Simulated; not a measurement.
**CdSnAs2: how the settings move a single-point run**

How sensitive is a single-point run of CdSnAs2 to its settings? A reference run comes first, then six runs with altered input. The cell is built on a prototype (ordering on wurtzite) and needn't be the phase found in nature.

Program: an electronic-structure code. Level of theory: reference: DFT, r2SCAN, plane waves, PAW. These are calculated values, not measurements.

**1. The structure to begin with**

It takes space group P3m1 (No. 156, trigonal). Conventional cell: a = 4.330 Å, b = 4.330 Å, c = 7.076 Å, α = 90.00°, β = 90.00°, γ = 120.00°. Cd (site symmetry 3m) is surrounded by 4 As at 2.58 to 2.78 Å. Sn (site symmetry 3m) is surrounded by 4 As at 2.56 to 2.73 Å. As (site symmetry 3m) has 3 Sn at 2.73 Å and 1 Cd at 2.78 Å as nearest neighbours. As (site symmetry 3m) has 1 Sn at 2.56 Å and 3 Cd at 2.58 Å as nearest neighbours.

Structure file:

```cif
data_structure
_symmetry_space_group_name_H-M 'P 1'
_symmetry_Int_Tables_number 1
_cell_length_a 4.3301
_cell_length_b 4.3301
_cell_length_c 7.0759
_cell_angle_alpha 90.000
_cell_angle_beta 90.000
_cell_angle_gamma 120.000
_cell_volume 114.90
loop_
_atom_site_label
_atom_site_type_symbol
_atom_site_fract_x
_atom_site_fract_y
_atom_site_fract_z
_atom_site_occupancy
Cd1 Cd 0.33333 0.66667 0.97506 1
Sn1 Sn 0.66667 0.33333 0.52265 1
As1 As 0.33333 0.66667 0.36757 1
As2 As 0.66667 0.33333 0.88472 1
```

**2. The reference run**

input.yaml

```yaml
crystal:
  lattice:
    - [4.3300969865, 0.0, 0.0]
    - [-2.1650484933, 3.7499739912, 0.0]
    - [0.0, 0.0, 7.0758528068]
  atoms:
    - { symbol: Cd, position: [0.3333333333, 0.6666666667, -0.0249435661] }
    - { symbol: Sn, position: [0.6666666667, 0.3333333333, 0.52264517] }
    - { symbol: As, position: [0.3333333333, 0.6666666667, 0.3675737402] }
    - { symbol: As, position: [0.6666666667, 0.3333333333, 0.8847246559] }
kpoints:
  mp_grid: { grid: [6, 6, 4] }
hamiltonian:
  xc: r2scan
scf:
  occupations: { method: fermi_dirac, width: 0.02 }
  n_extra_bands: 5
output:
  forces: true
  stress: true
  eigenvalues: true
```

Started as:

```
dft run input.yaml --threads 4 --pin off --max-ram 3686MiB --backend cpu --events-out ev --progress --plain --runs-dir out
```

Excerpt of the output:

```text
[...]
Basis set: ecut = 500 eV, 2875 PW (Γ), exchange–correlation on 128×128×216 points (64 copies of the dense FFT grid, shifted against one another)
[...]
k-points: 24 of 144 (time reversal used)
[...]
SCF iter   1: F=—  HF=-24036.475261 eV  |F-HF|=—  |Δ(HF+E_count)|=         —  Δρ=5.95e-3  dr2=1.08e-1  dr2_τ=1.54e-2  ethr=1.77e-3  ⟨swp⟩=6.7  Hψ=3492  notcnv=0
preconditioner: auto → LDOS  [insulator: Δε(μ)=0.096 eV  Ē_g=9.892 eV  σ=0.020 eV  W_gap=0.73  n_scr=34 (ndim 8)  ℏωp=17.7 eV  f_vac=0.129  D(μ)=0.57/eV (n_scr^D=2)  ε∞_Penn≈4.2  β→1.0]
SCF iter   2: F=—  HF=-24036.475967 eV  |F-HF|=—  |Δ(HF+E_count)|=   7.07e-4  Δρ=3.53e-3  dr2=4.06e-2  dr2_τ=7.23e-4  ethr=1.69e-4  ⟨swp⟩=3.0  Hψ=1949  notcnv=0  defer=20
[...]
SCF iter   6: F=—  HF=-24036.462109 eV  |F-HF|=—  |Δ(HF+E_count)|=   2.71e-5  Δρ=2.33e-5  dr2=3.98e-7  dr2_τ=3.27e-8  ethr=2.38e-8  ⟨swp⟩=2.0  Hψ=1431  notcnv=0  defer=15
SCF iter   7: F=-24036.462110 eV  HF=-24036.462110 eV  |F-HF|=3.24e-8  |Δ(HF+E_count)|=   3.56e-7  Δρ=6.43e-6  dr2=2.40e-8  dr2_τ=2.43e-9  ethr=1.56e-10  ⟨swp⟩=9.3  Hψ=3690  notcnv=0
[...]
SCF converged after 7 iterations
Free energy (F): -24036.462110 eV
[...]
E sigma→0 (E₀):  -24036.461712 eV
[...]
Fermi energy:    8.186062 eV
[...]
  P = ⅓ Tr σ = -0.0079 GPa (-0.079 kbar)
[...]
```

Wall time 12 s (4 threads of Arm Neoverse N1, shared host); peak memory 0.69 GiB.

**3. Changing settings: occupations.width 0.05**

Changes to input.yaml since step 2:

```diff
@@ -15,3 +15,3 @@
 scf:
-  occupations: { method: fermi_dirac, width: 0.02 }
+  occupations: { method: fermi_dirac, width: 0.05 }
   n_extra_bands: 5
```

Started as:

```
dft run input.yaml --threads 4 --pin off --max-ram 3686MiB --backend cpu --events-out ev --progress --plain --runs-dir out
```

Standard output, shortened:

```text
Warning: RAYON_NUM_THREADS=4 ignored (pool sized by the plan → 4); use --threads N
scf.n_extra_bands = 5 over 32 filled bands (N_el = 64.0): the run solves 37 bands
[...]
Pseudopotentials: kind: paw
Pseudopotential: Cd, paw, valence charge 20, recommended cutoff 500 eV (meta_gga), Cd.paw
Pseudopotential: Sn, paw, valence charge 14, recommended cutoff 500 eV (meta_gga), Sn.paw
Pseudopotential: As, paw, valence charge 15, recommended cutoff 500 eV (meta_gga), As.paw
Functional definition: r2SCAN
[...]
Crystal: 4 atoms, lattice volume = 114.896 Å³
Basis set: ecut = 500 eV, 2875 PW (Γ), exchange–correlation on 128×128×216 points (64 copies of the dense FFT grid, shifted against one another)
Bands: 37, of which v1, the nominal top of the filled ones, is band 32 counted from 1 (31 counted from 0)
Symmetry: 6 space group operations
Space group: P3m1 (ITA 156), of the structure as read, at distance tolerance 4.9e-5 Å
k-points: 24 of 144 (time reversal used)
[...]
SCF iter   1: F=—  HF=-24036.476913 eV  |F-HF|=—  |Δ(HF+E_count)|=         —  Δρ=5.94e-3  dr2=1.08e-1  dr2_τ=1.54e-2  ethr=1.77e-3  ⟨swp⟩=6.2  Hψ=3444  notcnv=0
[...]
SCF iter  11: F=-24036.463831 eV  HF=-24036.463831 eV  |F-HF|=1.22e-8  |Δ(HF+E_count)|=   1.47e-8  Δρ=2.68e-6  dr2=3.11e-8  dr2_τ=1.81e-10  ethr=1.56e-10  ⟨swp⟩=5.3  Hψ=2876  notcnv=0
[...]
SCF converged after 11 iterations
Free energy (F): -24036.463831 eV
[...]
E sigma→0 (E₀):  -24036.461717 eV
Entropy (-TS):   -0.004228 eV (-1.057 meV/atom)
Fermi energy:    8.179645 eV
[...]
--- Forces (eV/Å), atoms counted from 1 ---
  atom   1  Cd    -0.00000000    -0.00000000     0.00538109
  atom   2  Sn    -0.00000000     0.00000000    -0.01400144
  atom   3  As     0.00000000    -0.00000000     0.00228334
  atom   4  As    -0.00000000     0.00000000     0.00623439
[...]
--- Stress (GPa, compression-positive) ---
       -0.013723      -0.000000       0.000000
       -0.000000      -0.013723      -0.000000
        0.000000      -0.000000       0.010900
  P = ⅓ Tr σ = -0.0055 GPa (-0.055 kbar)
--- Band table (eV; the first three rows and the last of 24) ---
[...]
```

Wall time 14 s (4 threads of Arm Neoverse N1, shared host); peak memory 0.69 GiB.

Changing the smearing leaves the energy as it was (0.0 meV/atom). Cost: 11 SCF cycles against 7.

**4. Changing settings: occupations.method cold, occupations.width 0.05**

Changes to input.yaml since step 2:

```diff
@@ -15,3 +15,3 @@
 scf:
-  occupations: { method: fermi_dirac, width: 0.02 }
+  occupations: { method: cold, width: 0.05 }
   n_extra_bands: 5
```

Started as:

```
dft run input.yaml --threads 4 --pin off --max-ram 3686MiB --backend cpu --events-out ev --progress --plain --runs-dir out
```

Standard output, shortened:

```text
Warning: RAYON_NUM_THREADS=4 ignored (pool sized by the plan → 4); use --threads N
scf.n_extra_bands = 5 over 32 filled bands (N_el = 64.0): the run solves 37 bands
[...]
[... 5 set-up lines as earlier in the session ...]
[...]
Crystal: 4 atoms, lattice volume = 114.896 Å³
Basis set: ecut = 500 eV, 2875 PW (Γ), exchange–correlation on 128×128×216 points (64 copies of the dense FFT grid, shifted against one another)
Bands: 37, of which v1, the nominal top of the filled ones, is band 32 counted from 1 (31 counted from 0)
[... 1 set-up line as earlier in the session ...]
[...]
Free energy (F): -24036.461790 eV
[...]
E sigma→0 (E₀):  -24036.461646 eV
Entropy (-TS):   -0.000431 eV (-0.108 meV/atom)
Fermi energy:    8.192843 eV
Step filling:    the computed levels leave a gap of 0.0000 eV = 0.0 smearing widths at the electron count; against every level under it full and every level over it empty, smearing changes F+E_penalty+E_count by -0.454 meV and its σ→0 estimate by -0.310 meV
[...]
--- Forces (eV/Å), atoms counted from 1 ---
  atom   1  Cd     0.00000000    -0.00000000     0.00143397
  atom   2  Sn    -0.00000000     0.00000000    -0.00435227
  atom   3  As     0.00000000    -0.00000000    -0.00058473
  atom   4  As    -0.00000000     0.00000000     0.00354264
[...]
--- Stress (GPa, compression-positive) ---
       -0.007861      -0.000000       0.000000
        0.000000      -0.007861      -0.000000
        0.000000      -0.000000      -0.008232
  P = ⅓ Tr σ = -0.0080 GPa (-0.080 kbar)
--- Band table (eV; the first three rows and the last of 24) ---
[...]
```

It took 12 s on 4 threads of Arm Neoverse N1, shared host; peak memory 0.69 GiB.

Changing the smearing hardly moves the energy: 0.0 meV/atom.

**5. Changed: dr2_threshold 1.0e-12**

Changes to input.yaml since step 2:

```diff
@@ -17,2 +17,4 @@
   n_extra_bands: 5
+  convergence: { dr2_threshold: 1.0e-12 }
+  max_iter: 98
 output:
```

Started as:

```
dft run input.yaml --threads 4 --pin off --max-ram 3686MiB --backend cpu --events-out ev --progress --plain --runs-dir out
```

Standard output, shortened:

```text
Warning: RAYON_NUM_THREADS=4 ignored (pool sized by the plan → 4); use --threads N
scf.n_extra_bands = 5 over 32 filled bands (N_el = 64.0): the run solves 37 bands
[...]
[... 5 set-up lines as earlier in the session ...]
[...]
Crystal: 4 atoms, lattice volume = 114.896 Å³
Basis set: ecut = 500 eV, 2875 PW (Γ), exchange–correlation on 128×128×216 points (64 copies of the dense FFT grid, shifted against one another)
Bands: 37, of which v1, the nominal top of the filled ones, is band 32 counted from 1 (31 counted from 0)
[... 1 set-up line as earlier in the session ...]
[...]
SCF iter   1: F=—  HF=-24036.475261 eV  |F-HF|=—  |Δ(HF+E_count)|=         —  Δρ=5.95e-3  dr2=1.08e-1  dr2_τ=1.54e-2  ethr=1.77e-3  ⟨swp⟩=6.7  Hψ=3492  notcnv=0
[...]
SCF iter  11: F=-24036.462110 eV  HF=-24036.462110 eV  |F-HF|=7.28e-12  |Δ(HF+E_count)|=  3.64e-12  Δρ=2.37e-8  dr2=3.94e-13  dr2_τ=5.54e-14  ethr=1.00e-12  ⟨swp⟩=9.6  Hψ=3956  notcnv=0
[...]
SCF converged after 11 iterations
Free energy (F): -24036.462110 eV
[...]
E sigma→0 (E₀):  -24036.461712 eV
Entropy (-TS):   -0.000796 eV (-0.199 meV/atom)
Fermi energy:    8.186015 eV
[...]
--- Forces (eV/Å), atoms counted from 1 ---
  atom   1  Cd     0.00000000    -0.00000000     0.00143806
  atom   2  Sn    -0.00000000     0.00000000    -0.00455842
  atom   3  As     0.00000000    -0.00000000    -0.00050584
  atom   4  As    -0.00000000     0.00000000     0.00362555
[...]
--- Stress (GPa, compression-positive) ---
       -0.008115      -0.000000       0.000000
       -0.000000      -0.008115      -0.000000
        0.000000      -0.000000      -0.007630
  P = ⅓ Tr σ = -0.0080 GPa (-0.080 kbar)
--- Band table (eV; the first three rows and the last of 24) ---
[...]
```

Run time: 15 s. Hardware: 4 threads of Arm Neoverse N1, shared host; peak memory 0.69 GiB.

The changed convergence setting doesn't alter the result here (within 0.5 meV/atom). Cost: 11 SCF cycles against 7.

**6. Changing settings: ecutwfc 300**

Changes to input.yaml since step 2:

```diff
@@ -21 +21,3 @@
   eigenvalues: true
+basis:
+  ecutwfc: 300
```

Started as:

```
dft run input.yaml --threads 4 --pin off --max-ram 3686MiB --backend cpu --events-out ev --progress --plain --runs-dir out
```

Standard output, shortened:

```text
Warning: basis.ecutwfc = 300 eV is below the records' recommended 500 eV, and the density's cutoff is lower with it unless basis.ecutrho_ratio is high enough to keep the records' density cutoff: compare with a run at a higher cutoff
Warning: RAYON_NUM_THREADS=4 ignored (pool sized by the plan → 4); use --threads N
scf.n_extra_bands = 5 over 32 filled bands (N_el = 64.0): the run solves 37 bands
[...]
[... 5 set-up lines as earlier in the session ...]
[...]
Crystal: 4 atoms, lattice volume = 114.896 Å³
Basis set: ecut = 300 eV, 1351 PW (Γ), exchange–correlation on 100×100×160 points (64 copies of the dense FFT grid, shifted against one another)
[...]
[... 1 set-up line as earlier in the session ...]
k-points: 24 of 144 (time reversal used)
[...]
SCF iter   1: F=—  HF=-24036.145421 eV  |F-HF|=—  |Δ(HF+E_count)|=         —  Δρ=6.09e-3  dr2=1.05e-1  dr2_τ=1.91e-2  ethr=1.77e-3  ⟨swp⟩=6.4  Hψ=3331  notcnv=0
[...]
SCF iter   7: F=-24036.142399 eV  HF=-24036.142399 eV  |F-HF|=1.04e-8  |Δ(HF+E_count)|=   1.21e-7  Δρ=4.43e-6  dr2=1.37e-8  dr2_τ=1.04e-9  ethr=1.56e-10  ⟨swp⟩=8.6  Hψ=3502  notcnv=0
[...]
SCF converged after 7 iterations
Free energy (F): -24036.142399 eV
[...]
E sigma→0 (E₀):  -24036.142000 eV
Entropy (-TS):   -0.000797 eV (-0.199 meV/atom)
Fermi energy:    8.188048 eV
[...]
--- Forces (eV/Å), atoms counted from 1 ---
  atom   1  Cd     0.00000000    -0.00000000     0.00571096
  atom   2  Sn    -0.00000000     0.00000000     0.00433730
  atom   3  As     0.00000000    -0.00000000    -0.01407110
  atom   4  As    -0.00000000     0.00000000     0.00407083
[...]
--- Stress (GPa, compression-positive) ---
        0.200210      -0.000000       0.000000
       -0.000000       0.200210      -0.000000
        0.000000      -0.000000       0.101724
  P = ⅓ Tr σ = 0.1674 GPa (1.674 kbar)
--- Band table (eV; the first three rows and the last of 24) ---
[...]
```

Run time: 5.2 s. Hardware: 4 threads of Arm Neoverse N1, shared host; peak memory 0.52 GiB.

Changing the cutoff moves the energy by +79.9 meV/atom. The lower cutoff gives the higher energy: the smaller basis describes the state less well. The log warns that the cutoff is under what these potentials recommend, so the shift is basis error. Cost: 5.2 s against 12 s.

**7. Changing settings: ecutwfc 750**

Changes to input.yaml since step 2:

```diff
@@ -21 +21,3 @@
   eigenvalues: true
+basis:
+  ecutwfc: 750
```

Started as:

```
dft run input.yaml --threads 4 --pin off --max-ram 3686MiB --backend cpu --events-out ev --progress --plain --runs-dir out
```

Standard output, shortened:

```text
Warning: RAYON_NUM_THREADS=4 ignored (pool sized by the plan → 4); use --threads N
scf.n_extra_bands = 5 over 32 filled bands (N_el = 64.0): the run solves 37 bands
[...]
[... 5 set-up lines as earlier in the session ...]
[...]
Crystal: 4 atoms, lattice volume = 114.896 Å³
Basis set: ecut = 750 eV, 5359 PW (Γ), exchange–correlation on 160×160×256 points (64 copies of the dense FFT grid, shifted against one another)
Bands: 37, of which v1, the nominal top of the filled ones, is band 32 counted from 1 (31 counted from 0)
[... 1 set-up line as earlier in the session ...]
[...]
SCF iter   1: F=—  HF=-24036.480947 eV  |F-HF|=—  |Δ(HF+E_count)|=         —  Δρ=6.02e-3  dr2=1.09e-1  dr2_τ=1.44e-2  ethr=1.77e-3  ⟨swp⟩=6.9  Hψ=3564  notcnv=0
[...]
SCF iter   7: F=-24036.467388 eV  HF=-24036.467388 eV  |F-HF|=3.83e-8  |Δ(HF+E_count)|=   4.31e-7  Δρ=6.80e-6  dr2=2.58e-8  dr2_τ=2.54e-9  ethr=1.56e-10  ⟨swp⟩=9.6  Hψ=3787  notcnv=0
[...]
SCF converged after 7 iterations
Free energy (F): -24036.467388 eV
[...]
E sigma→0 (E₀):  -24036.466990 eV
Entropy (-TS):   -0.000796 eV (-0.199 meV/atom)
Fermi energy:    8.186201 eV
[...]
--- Forces (eV/Å), atoms counted from 1 ---
  atom   1  Cd    -0.00000000    -0.00000000     0.00130744
  atom   2  Sn    -0.00000000     0.00000000    -0.00491594
  atom   3  As     0.00000000    -0.00000000    -0.00060296
  atom   4  As    -0.00000000     0.00000000     0.00425096
[...]
--- Stress (GPa, compression-positive) ---
       -0.011940      -0.000000       0.000000
        0.000000      -0.011940      -0.000000
        0.000000      -0.000000      -0.009479
  P = ⅓ Tr σ = -0.0111 GPa (-0.111 kbar)
--- Band table (eV; the first three rows and the last of 24) ---
[...]
```

It took 16 s on 4 threads of Arm Neoverse N1, shared host; peak memory 0.98 GiB.

Changing the cutoff moves the energy by -1.3 meV/atom. More plane waves (750 against 500 eV) lower the energy, so the reference carries about that much basis error.

**8. Changing settings: xc lda**

Changes to input.yaml since step 2:

```diff
@@ -13,3 +13,3 @@
 hamiltonian:
-  xc: r2scan
+  xc: lda
 scf:
```

Started as:

```
dft run input.yaml --threads 4 --pin off --max-ram 3686MiB --backend cpu --events-out ev --progress --plain --runs-dir out
```

Standard output, shortened:

```text
Warning: RAYON_NUM_THREADS=4 ignored (pool sized by the plan → 4); use --threads N
scf.n_extra_bands = 5 over 32 filled bands (N_el = 64.0): the run solves 37 bands
[...]
[... 1 set-up line as earlier in the session ...]
Pseudopotential: Cd, paw, valence charge 20, recommended cutoff 420 eV (normal), Cd.paw
Pseudopotential: Sn, paw, valence charge 14, recommended cutoff 420 eV (normal), Sn.paw
Pseudopotential: As, paw, valence charge 15, recommended cutoff 420 eV (normal), As.paw
Functional definition: SPW92
[...]
Crystal: 4 atoms, lattice volume = 114.896 Å³
Basis set: ecut = 420 eV, 2249 PW (Γ)
Bands: 37, of which v1, the nominal top of the filled ones, is band 32 counted from 1 (31 counted from 0)
[... 2 set-up lines as earlier in the session ...]
k-points: 24 of 144 (time reversal used)
[...]
SCF iter   1: F=—  HF=-23544.760934 eV  |F-HF|=—  |Δ(HF+E_count)|=         —  Δρ=6.16e-3  dr2=5.97e-2  ethr=1.77e-3  ⟨swp⟩=6.8  Hψ=3420  notcnv=0
[...]
SCF iter   7: F=-23544.743501 eV  HF=-23544.743502 eV  |F-HF|=4.77e-8  |Δ(HF+E_count)|=  6.44e-10  Δρ=4.95e-6  dr2=6.41e-8  ethr=1.56e-10  ⟨swp⟩=8.4  Hψ=3682  notcnv=0
[...]
SCF converged after 7 iterations
Free energy (F): -23544.743501 eV
[...]
E sigma→0 (E₀):  -23544.742680 eV
Entropy (-TS):   -0.001642 eV (-0.411 meV/atom)
Fermi energy:    7.922798 eV
[...]
--- Forces (eV/Å), atoms counted from 1 ---
  atom   1  Cd     0.00000000    -0.00000000     0.01519984
  atom   2  Sn    -0.00000000    -0.00000000    -0.12516319
  atom   3  As     0.00000000    -0.00000000    -0.10473885
  atom   4  As    -0.00000000     0.00000000     0.21487579
[...]
--- Stress (GPa, compression-positive) ---
       -2.608691      -0.000000       0.000000
        0.000000      -2.608691      -0.000000
        0.000000      -0.000000      -2.110776
  P = ⅓ Tr σ = -2.4427 GPa (-24.427 kbar)
--- Band table (eV; the first three rows and the last of 24) ---
[...]
```

Run time: 4.8 s. Hardware: 4 threads of Arm Neoverse N1, shared host; peak memory 0.48 GiB.

Total energies don't compare across a change of functional; the pressure goes from 0.0 to -2.4 GPa and the largest force goes from 0.00 to 0.21 eV/Å. At this fixed cell a lower pressure means that this functional prefers a smaller volume than the reference. Cost: 4.8 s against 12 s.

**9. Comparison**

| run | ending | energy change | pressure (GPa) | gap (eV) | force (eV/Å) | cycles | time |
| --- | --- | --- | --- | --- | --- | --- | --- |
| reference | converged | 0 | 0.0 | 0.00 | 0.00 | 7 | 12 s |
| 1: occupations.width 0.05 | converged | 0.0 meV/atom (σ→0) | 0.0 | 0.00 | 0.01 | 11 | 14 s |
| 2: occupations.method cold, occupations.width 0.05 | converged | 0.0 meV/atom (σ→0) | 0.0 | 0.00 | 0.00 | 7 | 12 s |
| 3: dr2_threshold 1.0e-12 | converged | 0.0 meV/atom | 0.0 | 0.00 | 0.00 | 11 | 15 s |
| 4: ecutwfc 300 | converged | +79.9 meV/atom | 0.2 | 0.00 | 0.01 | 7 | 5.2 s |
| 5: ecutwfc 750 | converged | -1.3 meV/atom | 0.0 | 0.00 | 0.00 | 7 | 16 s |
| 6: xc lda | converged | not comparable | -2.4 | 0.00 | 0.21 | 7 | 4.8 s |

Residual by cycle in the longest SCF loop of each run; runs are numbered as in the table. The quantity is the density residual dr2, in eV.

| cycle | reference | run 1 | run 2 | run 3 | run 4 | run 5 | run 6 |
| --- | --- | --- | --- | --- | --- | --- | --- |
| 1 | 0.108 | 0.108 | 0.105 | 0.108 | 0.105 | 0.109 | 0.0597 |
| 2 | 0.0406 | 0.0555 | 0.0347 | 0.0406 | 0.0327 | 0.0419 | 0.0184 |
| 3 | 0.00213 | 0.017 | 0.0021 | 0.00213 | 0.0021 | 0.00209 | 0.00102 |
| 4 | 2.3e-4 | 0.00373 | 2.0e-4 | 2.3e-4 | 2.8e-4 | 2.3e-4 | 3.8e-5 |
| 5 | 1.5e-5 | 6.2e-4 | 1.8e-5 | 1.5e-5 | 4.5e-6 | 1.5e-5 | 2.0e-6 |
| 6 | 4.0e-7 | 9.1e-5 | 5.2e-7 | 4.0e-7 | 5.0e-7 | 4.3e-7 | 2.7e-7 |
| 7 | 2.4e-8 | 2.0e-5 | 3.1e-8 | 2.4e-8 | 1.4e-8 | 2.6e-8 | 6.4e-8 |
| 8 | - | 3.3e-6 | - | 1.6e-9 | - | - | - |
| 9 | - | 6.0e-7 | - | 1.3e-10 | - | - | - |
| 10 | - | 1.4e-7 | - | 1.0e-11 | - | - | - |
| 11 | - | 3.1e-8 | - | 3.9e-13 | - | - | - |

**Reading.** Semilocal functionals close small gaps, so the missing gap need not be the real solid's. Run 4 ran under the cutoff that the potentials recommend, as the log warns, so basis error is mixed into its values, and swamps them where the cutoff is far short. Of the variants the dearest is «ecutwfc 750» (16 s), the cheapest «xc lda» (4.8 s), on a shared host.
